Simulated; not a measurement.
# SmAgTe2: one candidate of a structure search, part 2 of 2

Aim: relax a trial structure of SmAgTe2 and see where it ends.

DFT PBE, scalar-relativistic, plane waves, PAW; 4f electrons in the core of a trivalent norm-conserving potential. Earlier steps stand in the parts before.

## (4) Final relaxation

The end of the coarse run is made exact in the group found at a tolerance of 0.06 Å and reduced to its primitive cell.

Contents of input.yaml:

```yaml
crystal:
  lattice:
    - [2.2372603317, 1.2916828548, 6.9674278162]
    - [-2.2372603317, 1.2916828548, 6.9674278162]
    - [0.0, -2.5833657095, 6.9674278162]
  atoms:
    - { symbol: Sm, position: [0.5, 0.5, 0.5] }
    - { symbol: Ag, position: [0.0, 0.0, 0.0] }
    - { symbol: Te, position: [0.253085917, 0.253085917, 0.253085917] }
    - { symbol: Te, position: [0.746914083, 0.746914083, 0.746914083] }
basis:
  ecutwfc: 690
kpoints:
  mp_grid: { grid: [6, 6, 6] }
hamiltonian:
  xc: pbe
  pseudopotentials:
    kind: paw
    paw: { Sm: "pseudopotentials/pbe/nc/lanthanide_3plus/Sm.nc.paw" }
scf:
  occupations: { method: gaussian, width: 0.02 }
output:
  forces: true
  stress: true
  eigenvalues: true
  write_density: true
  write_potential: true
  elf: true
  volumetric_format: npy
relax:
  adjacent_minimum: "off"
  f_tol: 0.01
  max_steps: 80
  cell: { stress_tol: 0.05 }
```

Run with:

```console
> dft run input.yaml --threads 1 --pin off --max-ram 2560MiB --backend cpu --events-out ev --progress --plain --runs-dir out
```

What it wrote:

```text
Warning: RAYON_NUM_THREADS=1 ignored (pool sized by the plan → 1); use --threads N
basis.fft_grid_basis auto: the FFT boxes are laid along the combinations [[1, -1, 0], [0, 1, 0], [0, -1, 1]] of the cell's own vectors, 4.475, 7.431 and 4.475 Å long. The dense box has 40×64×40 points. Along the cell's own vectors, as sized, it would have 64×64×64, 2.56 times as many. Of the 12 symmetry operations that the crystal satisfies within crystal.symmetry.tolerance (time reversal apart; of a slab, those that keep its plane) the dense box along the cell's own vectors carries 12, and the one as laid loses 8 of those. basis.fft_grid_basis: typed keeps the cell's own vectors: state it where this run's energies or levels are differenced outside the engine with another run's, or held beside a run that keeps those vectors. Those combinations have planes normal to reciprocal vector 3, as the cell's own vectors have. Each planar average written beside output.write_density, output.write_potential has a row for each plane of the box: 40. The volumetric files lie along those combinations, not along the cell's own vectors: a cube or XSF file states them, and fields.json those of NumPy files.
Sm: read from a norm-conserving record beside PAW files; such a site has no one-centre terms, and under a hybrid no exact exchange with its core (scaled_semilocal), whatever hamiltonian.pseudopotentials.frozen_core_exchange says
Engine: dft, x86_64-unknown-linux-gnu
Pseudopotentials: kind: paw
Pseudopotential: Sm, nc, valence charge 11, recommended cutoff 680.284656 eV (normal), <dir>
Pseudopotential: Ag, paw, valence charge 19, recommended cutoff 420 eV (normal), Ag.paw
Pseudopotential: Te, paw, valence charge 16, recommended cutoff 420 eV (normal), Te.paw
Functional definition: PBE
  parameter kappa = 0.804
  parameter beta = 0.06672455060314922
  exchange = pbe_x(kappa = kappa, mu = beta*pi^2/3)
  correlation = pbe_c(beta = beta)
Crystal: 4 atoms, lattice volume = 120.808 Å³
Basis set: ecut = 690 eV, 5003 PW (Γ), FFT grids on a1−a2, a2, −a2+a3, exchange–correlation on 80×128×80 points (8 copies of the dense FFT grid, shifted against one another)
Bands: 38, of which v1, the nominal top of the filled ones, is band 31 counted from 1 (30 counted from 0)
Symmetry: 12 space group operations
Space group: R-3m (ITA 166), of the structure as read, at distance tolerance 4.9e-5 Å
k-points: 32 of 216
Non-local potential: Sm, projectors of the file, l = 0: 2, l = 1: 2, l = 2: 2, l = 3: 1
Non-local potential: Ag, projectors of the file, l = 0: 3, l = 1: 2, l = 2: 2, l = 3: 1
Non-local potential: Te, projectors of the file, l = 0: 2, l = 1: 2, l = 2: 2, l = 3: 2
PAW form: soft (Blöchl's): semilocal exchange-correlation on the pseudo side does not see the compensation charge
PAW one-centre angular grid: Ag, 590 points (default); XC on 64 Gauss nodes
PAW one-centre angular grid: Te, 590 points (default); XC on 64 Gauss nodes
Initial density: superposition of atomic densities (chi_scale 0.1, normalization cell, long waves kept (reshape's long-wave potential 0.04 eV rms))
Initial wavefunctions: pseudopotential atomic-orbital guess
Functional: x = pbe(κ = 0.804, μ = 0.2195149727645171), c = pbe(β = 0.06672455060314922)
SCF iter   1: F=—  HF=-22646.188548 eV  |F-HF|=—  |Δ(HF+E_count)|=         —  Δρ=5.10e-2  dr2=1.45e1  ethr=3.10e-3  ⟨swp⟩=7.0  Hψ=4804  notcnv=0
preconditioner: auto → Resta (q_TF=auto, 2.441 Å⁻¹)  ε∞=9.8  [insulator: Δε(μ)=0.043 eV  Ē_g=5.823 eV  σ=0.020 eV  W_gap=0.79  n_scr=28 (ndim 8)  ℏωp=17.2 eV  f_vac=0.000  D(μ)=1.31/eV (n_scr^D=2)  ε∞_Penn≈9.8]
SCF iter   2: F=—  HF=-22644.513700 eV  |F-HF|=—  |Δ(HF+E_count)|=    1.67e0  Δρ=2.04e-2  dr2=2.25e0  ethr=3.10e-3  ⟨swp⟩=3.9  Hψ=2550  notcnv=0  defer=66
SCF iter   3: F=—  HF=-22644.144794 eV  |F-HF|=—  |Δ(HF+E_count)|=   3.69e-1  Δρ=7.94e-3  dr2=2.76e-1  ethr=3.10e-3  ⟨swp⟩=2.6  Hψ=1513  notcnv=0  defer=66
SCF iter   4: F=—  HF=-22644.088060 eV  |F-HF|=—  |Δ(HF+E_count)|=   5.67e-2  Δρ=2.92e-3  dr2=1.42e-2  ethr=4.45e-4  ⟨swp⟩=3.0  Hψ=2026  notcnv=0  defer=72
SCF iter   5: F=—  HF=-22644.085751 eV  |F-HF|=—  |Δ(HF+E_count)|=   2.31e-3  Δρ=6.06e-4  dr2=1.05e-3  ethr=2.29e-5  ⟨swp⟩=2.1  Hψ=2277  notcnv=0  defer=72
SCF iter   6: F=—  HF=-22644.085624 eV  |F-HF|=—  |Δ(HF+E_count)|=   1.27e-4  Δρ=2.57e-4  dr2=1.05e-4  ethr=1.70e-6  ⟨swp⟩=2.0  Hψ=1498  notcnv=0  defer=72
SCF iter   7: F=—  HF=-22644.085625 eV  |F-HF|=—  |Δ(HF+E_count)|=   5.23e-7  Δρ=5.36e-5  dr2=4.14e-6  ethr=1.70e-7  ⟨swp⟩=2.0  Hψ=1512  notcnv=0  defer=72
SCF iter   8: F=—  HF=-22644.085620 eV  |F-HF|=—  |Δ(HF+E_count)|=   4.53e-6  Δρ=1.86e-5  dr2=1.03e-6  ethr=6.68e-9  ⟨swp⟩=2.5  Hψ=2014  notcnv=0  defer=72
SCF iter   9: F=-22644.085620 eV  HF=-22644.085620 eV  |F-HF|=1.09e-8  |Δ(HF+E_count)|=   2.41e-7  Δρ=5.54e-6  dr2=6.36e-8  ethr=1.61e-10  ⟨swp⟩=16.7  Hψ=10328  notcnv=0
SCF 1 converged in 9 iterations: F = -22644.085620 eV  dr2 = 6.36e-8
relax step   1: F+E_penalty+E_count = -22644.08562023 eV  Δ(F+E_penalty+E_count) = +0.000e0 eV  max|allowed force component| = 8.189e-3 eV/Å  Δτ_max = 0.0000 Å  P = +0.116 GPa  Ω = 120.808 Å³  (9 SCF iters, dr2 threshold 1.00e-7 eV, accepted)
Crystal: 4 atoms, lattice volume = 121.233 Å³
Initial density: handed on by an earlier stage of this run
Initial wavefunctions: those handed on with the density
iter 1 solved again at ethr=5.93e-7 eV; its pass at ethr=3.10e-3 eV (dr2=3.68e-4 eV) is discarded
SCF iter   1: F=—  HF=-22644.085827 eV  |F-HF|=—  |Δ(HF+E_count)|=         —  Δρ=2.68e-4  dr2=3.97e-4  ethr=5.93e-7  ⟨swp⟩=2.4  Hψ=5661  notcnv=0
preconditioner: auto → Resta (q_TF=auto, 2.440 Å⁻¹)  ε∞=6.8  [insulator: Δε(μ)=0.826 eV  Ē_g=7.159 eV  σ=0.020 eV  W_gap=1.00  n_scr=28 (ndim 8)  ℏωp=17.2 eV  f_vac=0.004  D(μ)=0.00/eV (n_scr^D=0)  ε∞_Penn≈6.8]
SCF iter   2: F=—  HF=-22644.085761 eV  |F-HF|=—  |Δ(HF+E_count)|=   6.56e-5  Δρ=9.11e-5  dr2=4.01e-5  ethr=5.93e-7  ⟨swp⟩=2.0  Hψ=1364  notcnv=0
SCF iter   3: F=—  HF=-22644.085746 eV  |F-HF|=—  |Δ(HF+E_count)|=   1.53e-5  Δρ=3.12e-5  dr2=1.74e-6  ethr=6.47e-8  ⟨swp⟩=2.0  Hψ=1650  notcnv=0
SCF iter   4: F=—  HF=-22644.085746 eV  |F-HF|=—  |Δ(HF+E_count)|=   7.56e-8  Δρ=1.53e-5  dr2=3.20e-7  ethr=2.80e-9  ⟨swp⟩=2.0  Hψ=1599  notcnv=0
SCF iter   5: F=-22644.085746 eV  HF=-22644.085746 eV  |F-HF|=3.74e-9  |Δ(HF+E_count)|=   7.03e-8  Δρ=4.01e-6  dr2=2.51e-8  ethr=6.62e-11  ⟨swp⟩=8.3  Hψ=8711  notcnv=0
SCF 2 converged in 5 iterations: F = -22644.085746 eV  dr2 = 2.51e-8
relax step   2: F+E_penalty+E_count = -22644.08574607 eV  Δ(F+E_penalty+E_count) = -1.258e-4 eV  max|allowed force component| = 1.796e-3 eV/Å  Δτ_max = 0.0027 Å  P = -0.043 GPa  Ω = 121.233 Å³  energy of the carried Pulay correction = -2.421e-6 eV  (5 SCF iters, dr2 threshold 4.11e-8 eV, accepted)
Initial wavefunctions: pseudopotential atomic-orbital guess (no wavefunctions were taken with the density)
iter 1 solved again at ethr=2.38e-7 eV; its pass at ethr=3.10e-3 eV (dr2=1.47e-4 eV) is discarded
SCF iter   1: F=—  HF=-22644.085746 eV  |F-HF|=—  |Δ(HF+E_count)|=         —  Δρ=1.78e-5  dr2=3.27e-8  ethr=2.38e-7  ⟨swp⟩=4.0  Hψ=8454  notcnv=0
eigensolver tolerance schedule: the retry pair's looser diagonalisation over-reported the residual by 4512.81 of it (diagonalisation noise at 0.53 of the residual, at the tolerance the schedule requests for it); recorded, not acted on — ethr = c·dr2/N_el stays at c = 1.0e-1
preconditioner: auto → Resta (q_TF=auto, 2.440 Å⁻¹)  ε∞=6.8  [insulator: Δε(μ)=0.819 eV  Ē_g=7.150 eV  σ=0.020 eV  W_gap=1.00  n_scr=28 (ndim 8)  ℏωp=17.2 eV  f_vac=0.004  D(μ)=0.00/eV (n_scr^D=0)  ε∞_Penn≈6.8]
SCF iter   2: F=—  HF=-22644.085746 eV  |F-HF|=—  |Δ(HF+E_count)|=   5.81e-7  Δρ=9.00e-6  dr2=1.13e-8  ethr=5.27e-11  ⟨swp⟩=3.6  Hψ=3186  notcnv=0
SCF iter   3: F=—  HF=-22644.085749 eV  |F-HF|=—  |Δ(HF+E_count)|=   2.21e-6  Δρ=1.11e-6  dr2=2.14e-9  ethr=1.82e-11  ⟨swp⟩=2.0  Hψ=1637  notcnv=0
SCF iter   4: F=—  HF=-22644.085749 eV  |F-HF|=—  |Δ(HF+E_count)|=   5.34e-9  Δρ=7.87e-7  dr2=3.61e-10  ethr=3.45e-12  ⟨swp⟩=2.0  Hψ=2031  notcnv=0
SCF iter   5: F=—  HF=-22644.085749 eV  |F-HF|=—  |Δ(HF+E_count)|=   8.80e-9  Δρ=3.76e-7  dr2=4.40e-11  ethr=1.00e-12  ⟨swp⟩=2.0  Hψ=1592  notcnv=0
SCF iter   6: F=-22644.085749 eV  HF=-22644.085749 eV  |F-HF|=7.28e-12  |Δ(HF+E_count)|=   3.32e-9  Δρ=6.34e-8  dr2=4.30e-12  ethr=1.00e-12  ⟨swp⟩=7.0  Hψ=5764  notcnv=0
SCF 3 converged in 6 iterations: F = -22644.085749 eV  dr2 = 4.30e-12
relax step   3: F+E_penalty+E_count = -22644.08574869 eV  Δ(F+E_penalty+E_count) = -2.619e-6 eV  max|allowed force component| = 1.815e-3 eV/Å  Δτ_max = 0.0000 Å  P = -0.042 GPa  Ω = 121.233 Å³  stress off target by 4.49e-2 GPa  SCF on the basis re-selected at this cell (its energy is not comparable with the rows above)  (6 SCF iters)
basis re-selected at this cell: Δ(F+E_penalty+E_count) = -2.619e-6 eV, ΔP = +0.000 GPa vs the last step (what re-selecting the basis moved, of the pressure what is left beyond the Pulay correction that the steps carried, after the strain that the cell walked since its last selection, with what the two solves' SCF thresholds leave and, on support functions, any second-order correction that the steps lacked; it is no measure of the basis error at this ecutwfc). This SCF's stress stands 4.49e-2 GPa from its target on what of the cell is left free (relax.cell.stress_tol is 5.00e-2 GPa) and its largest allowed force component is 1.81e-3 eV/Å (relax.f_tol is 1.00e-2 eV/Å): within both
SCF converged after 6 iterations
Free energy (F): -22644.085749 eV
Harris-Foulkes:  -22644.085749 eV  (|F-HF|=7.28e-12)
Internal energy: -22644.085749 eV  (E = F + TS)
E sigma→0 (E₀):  -22644.085749 eV
Fermi energy:    10.262672 eV
--- Per-component energies (eV) ---
  E_band       = -933.240693
  E_kinetic    = 1146.601507
  E_local      = -6255.218908  (includes V_loc(G=0)·N_el)
  E_nonlocal   = -504.117298
  E_hartree    = 3242.555619
  E_xc         = -703.951309
  E_vxc        = -628.433780  (∫ρ·V_xc dr)
  E_paw        = -13230.308164  (= ΣΔE_a)
  E_vpaw       = -1177.183403  (= ΣTr[D̂ρ^β])
  E_aug_tail   = 0.000094  (compensation charges beyond the density's cutoff)
  E_ewald      = -6339.647289
  E_smearing   = -0.000000  (= −TS)
  E_closure    = -0.000000  (closes the sum)
  Σ components = -22644.085749   (vs F -22644.085749, Δ=0.00e0)
--- Forces (eV/Å), atoms counted from 1 ---
  atom   1  Sm     0.00000000     0.00000000     0.00000000
  atom   2  Ag     0.00000000     0.00000000    -0.00000000
  atom   3  Te     0.00000000    -0.00000000    -0.00181463
  atom   4  Te    -0.00000000     0.00000000     0.00181463
  max |Σ_I F_I| component: 2.63e-30 eV/Å
--- Stress (GPa, compression-positive) ---
       -0.044868       0.000000      -0.000000
        0.000000      -0.044868       0.000000
       -0.000000       0.000000      -0.037574
  P = ⅓ Tr σ = -0.0424 GPa (-0.424 kbar)
--- Band table (eV; the first three rows and the last of 32) ---
  k-point 0: bands = ["-81.1576", "-44.6727", "-44.6727", "-44.6605", "-31.7820", "-26.2336", "-26.2336", "-26.2332", "-26.2332", "-26.2229", "-26.2229", "-26.2214", "-26.2214", "-26.2172", "-26.2169", "-11.2053", "-11.0961", "-11.0961", "-1.3970", "-0.3546", "5.1797", "5.7987", "5.7987", "6.3561", "6.3561", "6.6988", "8.3146", "8.3146", "9.2965", "9.2965", "9.6017", "11.5182", "11.5467", "11.5467", "12.0611", "12.8795", "13.9801", "13.9801"]
  k-point 1: bands = ["-81.1576", "-44.6727", "-44.6727", "-44.6605", "-31.7813", "-26.2334", "-26.2333", "-26.2332", "-26.2330", "-26.2228", "-26.2227", "-26.2215", "-26.2215", "-26.2171", "-26.2168", "-11.1972", "-11.1259", "-11.1021", "-1.2177", "-0.3954", "5.4340", "5.8480", "5.8843", "6.2790", "6.3413", "6.6984", "7.5972", "8.1883", "8.3511", "9.1664", "9.6267", "11.4388", "11.6148", "12.0130", "12.7737", "13.4417", "13.4988", "13.9774"]
  k-point 2: bands = ["-81.1576", "-44.6729", "-44.6727", "-44.6605", "-31.7797", "-26.2335", "-26.2331", "-26.2328", "-26.2324", "-26.2226", "-26.2224", "-26.2218", "-26.2216", "-26.2168", "-26.2166", "-11.1888", "-11.1764", "-11.1142", "-0.8432", "-0.4393", "5.7493", "5.8467", "5.9145", "6.1860", "6.3852", "6.6384", "7.0460", "7.5446", "7.7508", "8.8192", "9.2717", "11.1247", "12.0894", "12.6202", "12.9526", "13.2808", "14.1539", "15.5100"]
  k-point 31: bands = ["-81.1576", "-44.6727", "-44.6727", "-44.6605", "-31.7820", "-26.2336", "-26.2336", "-26.2332", "-26.2332", "-26.2224", "-26.2224", "-26.2220", "-26.2220", "-26.2171", "-26.2171", "-11.2061", "-11.0961", "-11.0961", "-0.9605", "-0.9082", "5.8814", "5.8814", "5.9736", "6.3643", "6.3643", "7.0852", "7.4193", "7.8494", "7.8494", "9.8530", "9.8530", "11.4534", "11.4738", "11.4738", "13.3075", "13.3075", "13.3247", "14.2747"]
--- Relaxed structure (2 steps of the walk, 2 accepted, 1 SCFs on fresh bases) ---
  F+E_penalty+E_count = -22644.08574869 eV   max|allowed force component| = 1.815e-3 eV/Å   (the final SCF, on the basis selected at the relaxed cell)
  cell:  # Å, volume = 121.2326 Å³
    - [2.240425267440408, 1.2935101312726363, 6.972170987925932]
    - [-2.240425267440408, 1.2935101312726363, 6.972170987925932]
    - [-5.779655526885123e-34, -2.5870202624952396, 6.972170987935216]
  atoms:
    - { symbol: Sm, position: [0.5, 0.5, 0.49999999999999994] }
    - { symbol: Ag, position: [6.142646086525397e-36, 6.142646086525397e-36, 6.142646086644283e-36] }
    - { symbol: Te, position: [0.2529569569622923, 0.2529569569622923, 0.25295695696229226] }
    - { symbol: Te, position: [0.7470430430377074, 0.7470430430377074, 0.7470430430377074] }
```

Wall time 2.3 min (1 thread of Intel Xeon at 2.50GHz (Skylake/Cascade Lake), shared host); peak memory 0.62 GiB.

Relaxation path:

| step | E - E(step 1) (eV/cell) | largest force component (eV/Å) | pressure (GPa) | volume (Å³) |
| --- | --- | --- | --- | --- |
| 1 | 0.0000 | 0.0082 | 0.12 | 120.81 |
| 2 | -0.0001 | 0.0018 | -0.04 | 121.23 |
| 3 | -0.0001 | 0.0018 | -0.04 | 121.23 |

Step 1 is the start. Step 3 repeats the geometry before it on a plane-wave basis chosen anew for that cell, so its energy need not be comparable with the rows above.

Lengths and angles in the start's conventional setting:

|  | before | after | change |
| --- | --- | --- | --- |
| a (Å) | 4.475 | 4.481 | +0.1 % |
| b (Å) | 4.475 | 4.481 | +0.1 % |
| c (Å) | 20.902 | 20.917 | +0.1 % |
| volume (Å³/atom) | 30.20 | 30.31 | +0.4 % |
| shortest distance (Å) | 3.080 | 3.085 | +0.2 % |
| space group (0.01 Å) | R-3m | R-3m | same |

Forces and stress were held to the start's 12 operations: a distortion of lower symmetry was not tested.

Axes a, b and c in the maps are those of this run's conventional cell (a, b, c = 4.481, 4.481, 20.917 Å).

Density in a lattice plane of the grid's cell (edges 4.48 and 20.92 Å, at 0.000 of the third edge), which holds Sm and Ag and Te.

Ten even steps from ' ' (0.03 e/Å³) to '@' (21.11 e/Å³):
```
            
            
            
            
%%          
            
            
            
            
            
            
            
            
            
%%          
            
            
            
            
@@..      ..
```
Columns run along the first of these edges and rows up along the second, over one cell in 6 and 20 even steps from the bottom left corner. Atoms in the plane (fractional): Sm at (1.00, 0.50), Ag at (0.00, 0.00), Te at (1.00, 0.25), Te at (0.00, 0.75).

ELF in the same plane.

Ten even steps from ' ' (0.00) to '@' (0.87):
```
::..==##==..
  ..##%%##..
....  ..  ..
**##::  ::##
  ==##..##==
**##::..::##
    ......  
  ..**##**..
**::++##++::
  @@  ..  @@
**::++##++::
  ..**##**..
    ......  
**##::..::##
  ==##..##==
**##::  ::##
....  ..  ..
  ..##%%##..
::..==##==..
@@++..  ..++
```
Columns run along the first of these edges and rows up along the second, over one cell in 6 and 20 even steps from the bottom left corner. Atoms in the plane (fractional): Sm at (1.00, 0.50), Ag at (0.00, 0.00), Te at (1.00, 0.25), Te at (0.00, 0.75).

Both are smooth fields of the valence electrons: close to the nuclei they are not physical.

Outside the cores ELF peaks at 0.72 on the Te–Sm line, 1.3 Å from Te; 0.72 beside Te, off the lines to its neighbours, 1.4 Å from Te.

## (5) Summary of results

This closing draws on all 2 parts. Changes of volume or cell count from the first structure of part 1.

```
                              quantity                                                                        value
symmetry at the end (tolerance 0.02 Å)                                                   space group R-3m (No. 166)
                     conventional cell  a = 4.481 Å, b = 4.481 Å, c = 20.917 Å, α = 90.00°, β = 90.00°, γ = 120.00°
                                volume                                                                30.31 Å³/atom
              energy over the elements                                                                -0.85 eV/atom
                       gap on the mesh                                                                      0.82 eV
```

In words: The space group R-3m (No. 166) is kept, and the volume per atom grows by 19.2 % from the first guess. A negative formation energy is needed for stability but isn't enough; other structures and compounds were not set against it here. No finished test with a distortion of lower symmetry is shown, so the end may be a saddle point. Unless an input says otherwise, these runs have no spin-orbit coupling; with Sm, Te it would split and shift bands. The lanthanide's 4f electrons sit in the core of its potential, so it is trivalent by construction and shows no f bands or moments.
